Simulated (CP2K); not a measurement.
# MNDO run of GeSiN2H8 (SMILES [NH2][GeH2][NH][SiH3])

What is the vertical singlet–triplet gap of GeSiN2H8 at MNDO? Input form: an ASE script.

The calculation is run with CP2K 2026.2.

1 further run of the same task is left out (it didn't finish).

## (1) Starting point

GeSiN2H8 has 12 atoms, charge 0, and is taken as a singlet. SMILES: `[NH2][GeH2][NH][SiH3]`. The shape comes from GFN2-xTB, which is rough for such elements, and wasn't checked as a minimum. This is one conformer, not always the lowest.

Bond lengths: N1–Ge2 1.812 Å, Ge2–N3 1.813 Å, N3–Si4 1.730 Å, N1–H5 1.010 Å, N1–H6 1.011 Å, Ge2–H7 1.508 Å, Ge2–H8 1.511 Å, N3–H9 1.008 Å, Si4–H10 1.471 Å, Si4–H11 1.464 Å, Si4–H12 1.463 Å. Some angles: N1–Ge2–N3 104.6°, Ge2–N3–Si4 127.4°, N1–Ge2–H7 105.7°, N1–Ge2–H8 117.1°, N3–Ge2–H7 114.1°, N3–Ge2–H8 106.1°, Ge2–N1–H5 116.9°, Ge2–N1–H6 115.7°, Ge2–N3–H9 112.9°, Si4–N3–H9 114.8°.

## (2) Energy and forces at MNDO

File molecule.xyz:

```xyz
12

N     -1.543750     1.798280     0.505210
Ge    -1.106410     0.141850    -0.084930
N      0.670810    -0.004880     0.240550
Si     1.730290    -1.277340    -0.262180
H     -2.521060     2.050110     0.476310
H     -1.008890     2.560320     0.111080
H     -1.958880    -0.812550     0.712550
H     -1.287030    -0.133070    -1.559510
H      0.957460     0.478080     1.078170
H      1.458670    -2.556880     0.410640
H      3.074600    -0.805040     0.074590
H      1.534190    -1.438890    -1.702460
```

File calc.py:

```python
import numpy as np
from ase.io import read
from ase.calculators.cp2k import CP2K

atoms = read("molecule.xyz")
atoms.set_cell([13.6, 13.1, 10.8])
atoms.center()
inp = """
&FORCE_EVAL
  METHOD QUICKSTEP
  &DFT
    &QS
      METHOD MNDO
      EPS_DEFAULT 1.0E-10
      &SE
        &COULOMB
          CUTOFF [angstrom] 50
          RC_RANGE [angstrom] 0
        &END COULOMB
        &EXCHANGE
          CUTOFF [angstrom] 50
          RC_RANGE [angstrom] 0
        &END EXCHANGE
      &END SE
    &END QS
    # isolated system
    &POISSON
      PERIODIC NONE
      POISSON_SOLVER ANALYTIC
    &END POISSON
    &SCF
      SCF_GUESS ATOMIC
      EPS_SCF 1.0E-06
      MAX_SCF 40
      &OT
        MINIMIZER DIIS
        PRECONDITIONER FULL_ALL
      &END OT
      &OUTER_SCF
        EPS_SCF 1.0E-06
        MAX_SCF 8
      &END OUTER_SCF
    &END SCF
    &PRINT
      &MOMENTS
        PERIODIC F
        REFERENCE COM
        MAX_MOMENT 1
      &END MOMENTS
      &MO_CUBES
        NLUMO 5
        NHOMO -1
        WRITE_CUBE F
      &END MO_CUBES
      &HIRSHFELD OFF
      &END HIRSHFELD
    &END PRINT
  &END DFT
  &SUBSYS
  &END SUBSYS
&END FORCE_EVAL
"""
calculator = CP2K(command="cp2k.psmp -s", label="run", inp=inp, basis_set=None, basis_set_file=None, potential_file=None, pseudo_potential=None, xc=None, cutoff=None, max_scf=None, charge=None, uks=False,
            force_eval_method=None, print_level="LOW", poisson_solver=None, stress_tensor=False)
atoms.calc = calculator
print("E / eV:", round(atoms.get_potential_energy(), 6))
forces = atoms.get_forces()
print(np.array2string(forces, precision=5, suppress_small=True))
print("largest force / (eV/A): %.4f" % np.linalg.norm(forces, axis=1).max())
```

Run with:

```bash
$ OMP_NUM_THREADS=1 python calc.py
```

What it wrote:

```text
E / eV: -696.701205
[[-0.70647  1.75142 -0.63549]
 [-0.47996 -1.36862 -0.53599]
 [ 0.87005 -0.90997  1.0737 ]
 [ 0.74898  0.11296 -0.2714 ]
 [ 0.74512  0.07019  0.19566]
 [-0.53945 -0.28445  0.53832]
 [ 0.14886 -0.00177 -0.10295]
 [-0.12333  0.20378  0.17956]
 [ 0.10807 -0.28901 -0.79114]
 [ 0.20886  1.3753  -0.66752]
 [-1.23173 -0.69681 -0.39932]
 [ 0.25101  0.03699  1.41655]]
largest force / (eV/A): 1.9926
```

run.out, cut to the lines that bear on the results:

```text
CP2K| version string:                                       CP2K version 2026.2
[...]
 GLOBAL| Method name                                                        CP2K
[...]
 GLOBAL| Run type                                                   ENERGY_FORCE
[...]
 *** WARNING in qs_kind_types.F:2264 :: Information provided in the input ***
 *** file regarding BASIS for KIND <N> will be ignored!                   ***
 *** WARNING in qs_kind_types.F:2264 :: Information provided in the input ***
 *** file regarding BASIS for KIND <Ge> will be ignored!                  ***
 *** WARNING in qs_kind_types.F:2264 :: Information provided in the input ***
 *** file regarding BASIS for KIND <Si> will be ignored!                  ***
 *** WARNING in qs_kind_types.F:2264 :: Information provided in the input ***
 *** file regarding BASIS for KIND <H> will be ignored!                   ***
[...]
                             - Atoms:                                         12
[...]
                             - Spherical basis functions:                     24
[...]
 Number of electrons:                                                         26
[...]
     1 OT DIIS     0.15E+00    0.0     0.29291909       -20.5019861815 -2.05E+01
[...]
     7 OT DIIS     0.15E+00    0.0     0.00000083       -25.6032992862 -5.35E-10
  *** SCF run converged in     7 steps ***
  Core-core repulsion energy [eV]:                           1543.41697420688979
  Core Hamiltonian energy [eV]:                             -1075.38011657725087
  Two-electron integral energy [eV]:                        -2329.47612500140667
  Electronic energy [eV]:                                   -2240.11817907795421
  Total energy [eV]:                                         -696.70120487106419
  Atomic reference energy [eV]:                               695.92743573024529
  Heat of formation [kcal/mol]:                               -17.84354169644152
[...]
 SE_DIPOLE| Moment [Debye]          0.48223927      -0.16860933       0.58010045
 SE_DIPOLE| Derivative [a.u.]       0.00000000       0.00000000       0.00000000
 *** WARNING in qs_scf_post_se.F:140 :: Printing of MO cube files not ***
 *** implemented for Semi-Empirical method.                           ***
 ENERGY| Total FORCE_EVAL ( QS ) energy [hartree]            -25.603299286246774
[...]
```

Run time: 2 s. Hardware: 1 thread of Intel Xeon 6975P-C (Granite Rapids), shared host; peak memory 0.18 GiB.

## (3) The triplet at the same level

molecule.xyz is that of step 2.

File job.py:

```python
import numpy as np
from ase.io import read
from ase.calculators.cp2k import CP2K

atoms = read("molecule.xyz")
atoms.set_cell([13.6, 13.1, 10.8])
atoms.center()
cp2k_input = """
&FORCE_EVAL
    METHOD QUICKSTEP
    &DFT
        MULTIPLICITY 3
        UKS T
        &QS
            METHOD MNDO
            EPS_DEFAULT 1.0E-10
            &SE
                &COULOMB
                    CUTOFF [angstrom] 50
                    RC_RANGE [angstrom] 0
                &END COULOMB
                &EXCHANGE
                    CUTOFF [angstrom] 50
                    RC_RANGE [angstrom] 0
                &END EXCHANGE
            &END SE
        &END QS
        &POISSON
            PERIODIC NONE
            POISSON_SOLVER ANALYTIC
        &END POISSON
        &SCF
            SCF_GUESS ATOMIC
            EPS_SCF 1.0E-06
            MAX_SCF 80
            ADDED_MOS 4
            &DIAGONALIZATION
                ALGORITHM STANDARD
            &END DIAGONALIZATION
            &MIXING
                METHOD DIRECT_P_MIXING
                ALPHA 0.4
            &END MIXING
        &END SCF
        &PRINT
            &MOMENTS
                PERIODIC F
                REFERENCE COM
                MAX_MOMENT 1
            &END MOMENTS
            &MO ON
                ENERGIES T
                OCCUPATION_NUMBERS T
                NDIGITS 6
                &EACH
                    QS_SCF 0
                &END EACH
                ADD_LAST NUMERIC
            &END MO
            &HIRSHFELD OFF
            &END HIRSHFELD
        &END PRINT
    &END DFT
    &SUBSYS
    &END SUBSYS
&END FORCE_EVAL
"""
calculator = CP2K(command="cp2k.psmp -s", label="gas", inp=cp2k_input, basis_set=None, basis_set_file=None, potential_file=None, pseudo_potential=None, xc=None, cutoff=None, max_scf=None, charge=None, uks=False,
            force_eval_method=None, print_level="LOW", poisson_solver=None, stress_tensor=False)
atoms.calc = calculator
print("E / eV:", round(atoms.get_potential_energy(), 6))
forces = atoms.get_forces()
print(np.array2string(forces, precision=5, suppress_small=True))
print("largest force / (eV/A): %.4f" % np.linalg.norm(forces, axis=1).max())
```

Run with:

```bash
$ OMP_NUM_THREADS=1 python job.py
```

What it wrote:

```text
E / eV: -692.79778
[[-0.74754  1.88208 -0.42356]
 [-3.10031 -1.34754 -1.38791]
 [ 2.05685 -0.13714  2.22183]
 [ 1.99958 -1.8592  -1.33373]
 [ 0.68002  0.0673   0.1169 ]
 [-0.58545 -0.30326  0.43655]
 [ 0.03951  0.05168 -0.12015]
 [-0.41231  0.31177  0.1104 ]
 [ 0.55778  0.55537  0.05427]
 [ 0.25609  1.41956 -0.62603]
 [-1.19151 -0.6704  -0.44557]
 [ 0.44729  0.02978  1.39701]]
largest force / (eV/A): 3.6543
```

gas.out, cut to the lines that bear on the results:

```text
CP2K| version string:                                       CP2K version 2026.2
[...]
 GLOBAL| Method name                                                        CP2K
[...]
 GLOBAL| Run type                                                   ENERGY_FORCE
[...]
 *** WARNING in qs_kind_types.F:2264 :: Information provided in the input ***
 *** file regarding BASIS for KIND <N> will be ignored!                   ***
 *** WARNING in qs_kind_types.F:2264 :: Information provided in the input ***
 *** file regarding BASIS for KIND <Ge> will be ignored!                  ***
 *** WARNING in qs_kind_types.F:2264 :: Information provided in the input ***
 *** file regarding BASIS for KIND <Si> will be ignored!                  ***
 *** WARNING in qs_kind_types.F:2264 :: Information provided in the input ***
 *** file regarding BASIS for KIND <H> will be ignored!                   ***
[...]
                             - Atoms:                                         12
[...]
                             - Spherical basis functions:                     24
[...]
 Number of electrons:                                                         14
[...]
     1 P_Mix/Diag. 0.40E+00    0.0     0.42437933       -19.1807804221 -1.92E+01
[...]
    28 DIIS/Diag.  0.26E-06    0.0     0.00000090       -25.4598510387 -7.29E-12
  *** SCF run converged in    28 steps ***
  Core-core repulsion energy [eV]:                           1543.41697420688979
  Core Hamiltonian energy [eV]:                             -1055.68478565777218
  Two-electron integral energy [eV]:                        -2361.05993618802131
  Electronic energy [eV]:                                   -2236.21475375178306
  Total energy [eV]:                                         -692.79777954489305
  Atomic reference energy [eV]:                               695.92743573024529
  Heat of formation [kcal/mol]:                                72.17159187785755
[...]
 SE_DIPOLE| Moment [Debye]         -1.37528023      -0.38037589       0.14972568
 SE_DIPOLE| Derivative [a.u.]       0.00000000       0.00000000       0.00000000
 ENERGY| Total FORCE_EVAL ( QS ) energy [hartree]            -25.459851038704812
[...]
```

Wall time 1.6 s (1 thread of Intel Xeon 6975P-C (Granite Rapids), shared host); peak memory 0.18 GiB.

## (4) Summary of results

Level: MNDO.

| quantity | value |
| --- | --- |
| singlet: total energy | -25.60330 Eh |
| singlet: dipole moment | 0.77 D |
| singlet: heat of formation | -17.8 kcal/mol |
| triplet: total energy | -25.45985 Eh |
| triplet: dipole moment | 1.43 D |
| triplet: HOMO energy (highest over α and β) | -5.56 eV |
| triplet: LUMO energy (lowest over α and β) | -1.22 eV |
| triplet: heat of formation | 72.2 kcal/mol |
| vertical energy of the triplet above the singlet | 3.903 eV |

What this shows: At this shape the triplet lies 3.90 eV (90 kcal/mol) above the singlet.
